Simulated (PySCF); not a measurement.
# C₆H₁₀OSi: a tour of settings, part 3 of 4

PySCF 2.14.0. Atoms count from 0. Earlier steps stand in the parts before.

## 5. J couplings: revPBE/IGLO-II

Job settings and geometry (Å):

```
{"job": {"kind": "j", "xc": "revPBE", "basis": "IGLO-II", "grid": 4}, "charge": 0, "multiplicity": 1}
C     -2.832741     0.827350     0.517128
O     -2.283162    -0.389888     0.065718
C     -0.935796    -0.469055    -0.029613
C     -0.019141     0.472044     0.250052
C      1.366990     0.068295     0.040736
C      2.448198     1.058156     0.329456
C      1.565750    -1.186674    -0.403482
Si    -0.075336    -2.062295    -0.624167
H     -3.912824     0.691159     0.525346
H     -2.571291     1.650519    -0.155218
H     -2.484453     1.066020     1.527009
H     -0.227366     1.470192     0.606559
H      3.429661     0.633887     0.132533
H      2.402646     1.371305     1.372706
H      2.317990     1.946752    -0.288427
H      2.555740    -1.571691    -0.585434
H     -0.432997    -2.388185    -2.004964
H     -0.320627    -3.181573     0.285745
```

Method: revPBE/IGLO-II indirect spin-spin coupling, non-relativistic, gas phase.

Output:

```text
coarse grid: 15432 points
cycle   1  E = -599.1038195643  dE =  8.686e-01  |g| = 7.597e-01  |ddm| = 3.488e+00
cycle   2  E = -598.8717457531  dE =  2.321e-01  |g| = 1.232e+00  |ddm| = 1.998e+00
cycle   3  E = -599.2278748114  dE = -3.561e-01  |g| = 2.047e-01  |ddm| = 1.469e+00
cycle   4  E = -599.2335984032  dE = -5.724e-03  |g| = 1.142e-01  |ddm| = 2.110e-01
cycle   5  E = -599.2364500062  dE = -2.852e-03  |g| = 4.445e-02  |ddm| = 1.262e-01
cycle   6  E = -599.2369533527  dE = -5.033e-04  |g| = 1.392e-02  |ddm| = 4.278e-02
cycle   7  E = -599.2369932491  dE = -3.990e-05  |g| = 6.381e-03  |ddm| = 1.530e-02
cycle   8  E = -599.2370029903  dE = -9.741e-06  |g| = 1.876e-03  |ddm| = 6.280e-03
final grid: 385912 points
cycle   9  E = -599.2373532114  dE = -1.182e-04  |g| = 2.301e-02  |ddm| = 5.643e-02
cycle  10  E = -599.2367805937  dE =  5.726e-04  |g| = 5.655e-02  |ddm| = 5.513e-02
cycle  11  E = -599.2374300908  dE = -6.495e-04  |g| = 9.432e-03  |ddm| = 4.826e-02
cycle  12  E = -599.2374542694  dE = -2.418e-05  |g| = 1.694e-03  |ddm| = 8.825e-03
cycle  13  E = -599.2374547546  dE = -4.851e-07  |g| = 7.669e-04  |ddm| = 1.622e-03
cycle  14  E = -599.2374548972  dE = -1.426e-07  |g| = 1.120e-04  |ddm| = 6.380e-04
cycle  15  E = -599.2374549002  dE = -2.963e-09  |g| = 5.259e-05  |ddm| = 1.522e-04
cycle  16  E = -599.2374549008  dE = -6.155e-10  |g| = 2.002e-05  |ddm| = 5.627e-05
converged SCF energy = -599.2374549008

Indirect spin-spin couplings (Hz)
  i      j    bonds     total        FC       PSO       DSO        SD
  0 C    1 O    1     33.357    33.717    -0.245    -0.115         -
  0 C    2 C    2     -4.550    -4.081    -0.439    -0.031         -
  0 C    3 C    3      6.986     7.086    -0.132     0.033         -
  0 C    6 C    4      0.538     0.573     0.025    -0.060         -
  0 C    7 Si   3     -4.682    -4.452    -0.120     0.054    -0.164
  0 C    8 H    1    130.625   129.830     0.024     0.771         -
  0 C    9 H    1    125.064   124.225     0.006     0.833         -
  0 C   10 H    1    125.097   124.258     0.005     0.833         -
  0 C   11 H    4      0.358     0.325    -0.269     0.302         -
  0 C   15 H    5      0.916     0.957     0.235    -0.277         -
  0 C   16 H    4     -0.311    -0.283     0.205    -0.233         -
  0 C   17 H    4     -0.308    -0.281     0.205    -0.232         -
  1 O    2 C    1     46.921    41.522     5.557    -0.158         -
  1 O    3 C    2      6.255     3.461     2.777     0.017         -
  1 O    4 C    3     -1.652    -1.428    -0.258     0.034         -
  1 O    6 C    3     -2.054    -2.312     0.222     0.035         -
  1 O    7 Si   2     18.609    18.562    -0.044     0.003     0.089
  1 O    8 H    2    -13.707   -13.256    -0.507     0.056         -
  1 O    9 H    2     -2.250    -1.649    -0.719     0.118         -
  1 O   10 H    2     -2.249    -1.648    -0.719     0.118         -
  1 O   11 H    3     -3.825    -4.210     0.325     0.060         -
  1 O   12 H    5     -0.187    -0.188    -0.138     0.138         -
  1 O   15 H    4     -1.011    -1.066    -0.132     0.188         -
  1 O   16 H    3      0.580     0.581    -0.013     0.012         -
  1 O   17 H    3      0.577     0.579    -0.013     0.012         -
  2 C    3 C    1     66.223    73.468    -7.565     0.319         -
  2 C    4 C    2     12.543    12.409     0.067     0.067         -
  2 C    5 C    3      3.695     3.603     0.142    -0.050         -
  2 C    6 C    2     10.420    10.361    -0.004     0.063         -
  2 C    7 Si   1    -66.121   -65.919     1.002    -0.148    -1.056
  2 C    8 H    3     10.318    10.495     0.372    -0.548         -
  2 C    9 H    3      1.600     1.778    -0.198     0.021         -
  2 C   10 H    3      1.615     1.792    -0.199     0.022         -
  2 C   11 H    2     -2.646    -1.271    -1.136    -0.238         -
  2 C   12 H    4      1.783     1.825     0.218    -0.261         -
  2 C   13 H    4     -0.788    -0.796     0.161    -0.154         -
  2 C   14 H    4     -0.788    -0.795     0.161    -0.154         -
  2 C   15 H    3      5.354     5.275     0.428    -0.349         -
  2 C   16 H    2      2.391     2.460    -0.021    -0.048         -
  2 C   17 H    2      2.404     2.472    -0.021    -0.047         -
  3 C    4 C    1     52.996    55.115    -2.419     0.300         -
  3 C    5 C    2      6.335     6.472    -0.154     0.017         -
  3 C    6 C    2      5.363     5.290     0.057     0.015         -
  3 C    7 Si   2    -20.139   -20.351     0.234    -0.007    -0.014
  3 C    8 H    4      0.176     0.319     0.194    -0.338         -
  3 C    9 H    4      0.569     0.604    -0.285     0.250         -
  3 C   10 H    4      0.572     0.606    -0.285     0.250         -
  3 C   11 H    1    140.418   138.957     0.305     1.155         -
  3 C   12 H    3      8.848     8.921     0.297    -0.370         -
  3 C   13 H    3      2.419     2.460    -0.137     0.096         -
  3 C   14 H    3      2.425     2.466    -0.138     0.096         -
  3 C   15 H    3      9.259     9.408     0.307    -0.456         -
  3 C   16 H    3      1.417     1.555     0.155    -0.293         -
  3 C   17 H    3      1.418     1.555     0.155    -0.293         -
  4 C    5 C    1     36.262    37.459    -1.431     0.234         -
  4 C    6 C    1     58.546    66.764    -8.480     0.262         -
  4 C    7 Si   2     -7.160    -7.324     0.189    -0.013    -0.012
  4 C    9 H    5     -0.339    -0.331     0.064    -0.072         -
  4 C   10 H    5     -0.339    -0.331     0.064    -0.072         -
  4 C   11 H    2      2.052     2.472    -0.322    -0.099         -
  4 C   12 H    2     -4.129    -3.790    -0.284    -0.056         -
  4 C   13 H    2     -6.775    -6.754    -0.004    -0.017         -
  4 C   14 H    2     -6.800    -6.779    -0.005    -0.016         -
  4 C   15 H    2     -2.626    -0.847    -1.496    -0.282         -
  4 C   16 H    3      3.901     4.066     0.113    -0.278         -
  4 C   17 H    3      3.911     4.076     0.114    -0.278         -
  5 C    6 C    2      1.125     1.526    -0.376    -0.026         -
  5 C    7 Si   3     -7.762    -7.648    -0.126     0.047    -0.034
  5 C   11 H    3      2.868     2.845    -0.083     0.105         -
  5 C   12 H    1    116.410   114.845     0.866     0.699         -
  5 C   13 H    1    112.617   110.910     1.001     0.706         -
  5 C   14 H    1    112.554   110.847     1.002     0.706         -
  5 C   15 H    3      7.050     7.180    -0.124    -0.005         -
  6 C    7 Si   1    -60.841   -61.826     1.993    -0.110    -0.898
  6 C    8 H    5      0.239     0.277     0.229    -0.267         -
  6 C    9 H    5      0.169     0.215     0.131    -0.177         -
  6 C   10 H    5      0.168     0.214     0.131    -0.177         -
  6 C   11 H    3      6.778     6.866     0.381    -0.470         -
  6 C   12 H    3      5.427     5.681    -0.353     0.099         -
  6 C   13 H    3      4.732     4.838     0.212    -0.318         -
  6 C   14 H    3      4.723     4.829     0.213    -0.318         -
  6 C   15 H    1    145.213   144.094     0.163     0.955         -
  6 C   16 H    2      3.792     3.899     0.104    -0.211         -
  6 C   17 H    2      3.806     3.913     0.105    -0.212         -
  7 Si   9 H    4      0.601     0.653    -0.156     0.164    -0.059
  7 Si  10 H    4      0.602     0.653    -0.155     0.163    -0.059
  7 Si  11 H    3    -11.146   -11.285    -0.231     0.320     0.050
  7 Si  13 H    4      1.174     1.125    -0.156     0.180     0.026
  7 Si  14 H    4      1.180     1.131    -0.156     0.180     0.026
  7 Si  15 H    2    -13.158   -13.107     0.026     0.202    -0.280
  7 Si  16 H    1   -186.231  -186.547     0.887    -0.281    -0.290
  7 Si  17 H    1   -186.353  -186.669     0.887    -0.281    -0.290
  8 H    9 H    2    -10.966   -10.826     2.354    -2.494         -
  8 H   10 H    2    -10.953   -10.812     2.354    -2.495         -
  9 H   10 H    2     -9.624    -9.538     2.174    -2.260         -
  9 H   11 H    5     -0.220    -0.386    -1.770     1.936         -
  9 H   15 H    6     -0.344    -0.230     0.792    -0.906         -
  9 H   16 H    5      0.341     0.436     0.412    -0.507         -
  9 H   17 H    5      0.282     0.447     0.936    -1.101         -
 10 H   11 H    5     -0.220    -0.387    -1.770     1.936         -
 10 H   15 H    6     -0.343    -0.229     0.791    -0.905         -
 10 H   16 H    5      0.282     0.448     0.936    -1.102         -
 10 H   17 H    5      0.340     0.434     0.410    -0.504         -
 11 H   12 H    4      0.154     0.241     1.403    -1.491         -
 11 H   13 H    4     -0.281    -0.341    -0.832     0.892         -
 11 H   14 H    4     -0.285    -0.345    -0.834     0.895         -
 11 H   15 H    4      0.860     1.066     1.655    -1.861         -
 11 H   16 H    4      0.246     0.495     1.224    -1.473         -
 11 H   17 H    4      0.251     0.499     1.224    -1.473         -
 12 H   13 H    2    -12.431   -12.418     2.529    -2.543         -
 12 H   14 H    2    -12.419   -12.406     2.530    -2.543         -
 12 H   15 H    4     -0.255    -0.326    -1.463     1.534         -
 13 H   14 H    2    -16.998   -17.031     2.457    -2.424         -
 13 H   15 H    4     -2.265    -2.121     0.941    -1.085         -
 13 H   16 H    5      0.969     1.152     0.958    -1.141         -
 13 H   17 H    5      2.807     2.937     0.550    -0.679         -
 14 H   15 H    4     -2.260    -2.116     0.944    -1.087         -
 14 H   16 H    5      2.802     2.931     0.550    -0.679         -
 14 H   17 H    5      0.966     1.150     0.958    -1.141         -
 15 H   16 H    3     -0.190     0.006     0.762    -0.958         -
 15 H   17 H    3     -0.189     0.008     0.763    -0.959         -
 16 H   17 H    2      5.177     5.775     1.543    -2.141         -
```

Wall time 49 s (1 thread of AMD EPYC 9R14, shared host); peak memory 0.85 GiB.

In short: J(Si7,H16) -186.3 Hz, J(C6,H15) 145.2 Hz, J(C3,H11) 140.4 Hz (means over like pairs).

(Part 3 of 4 ends here.)
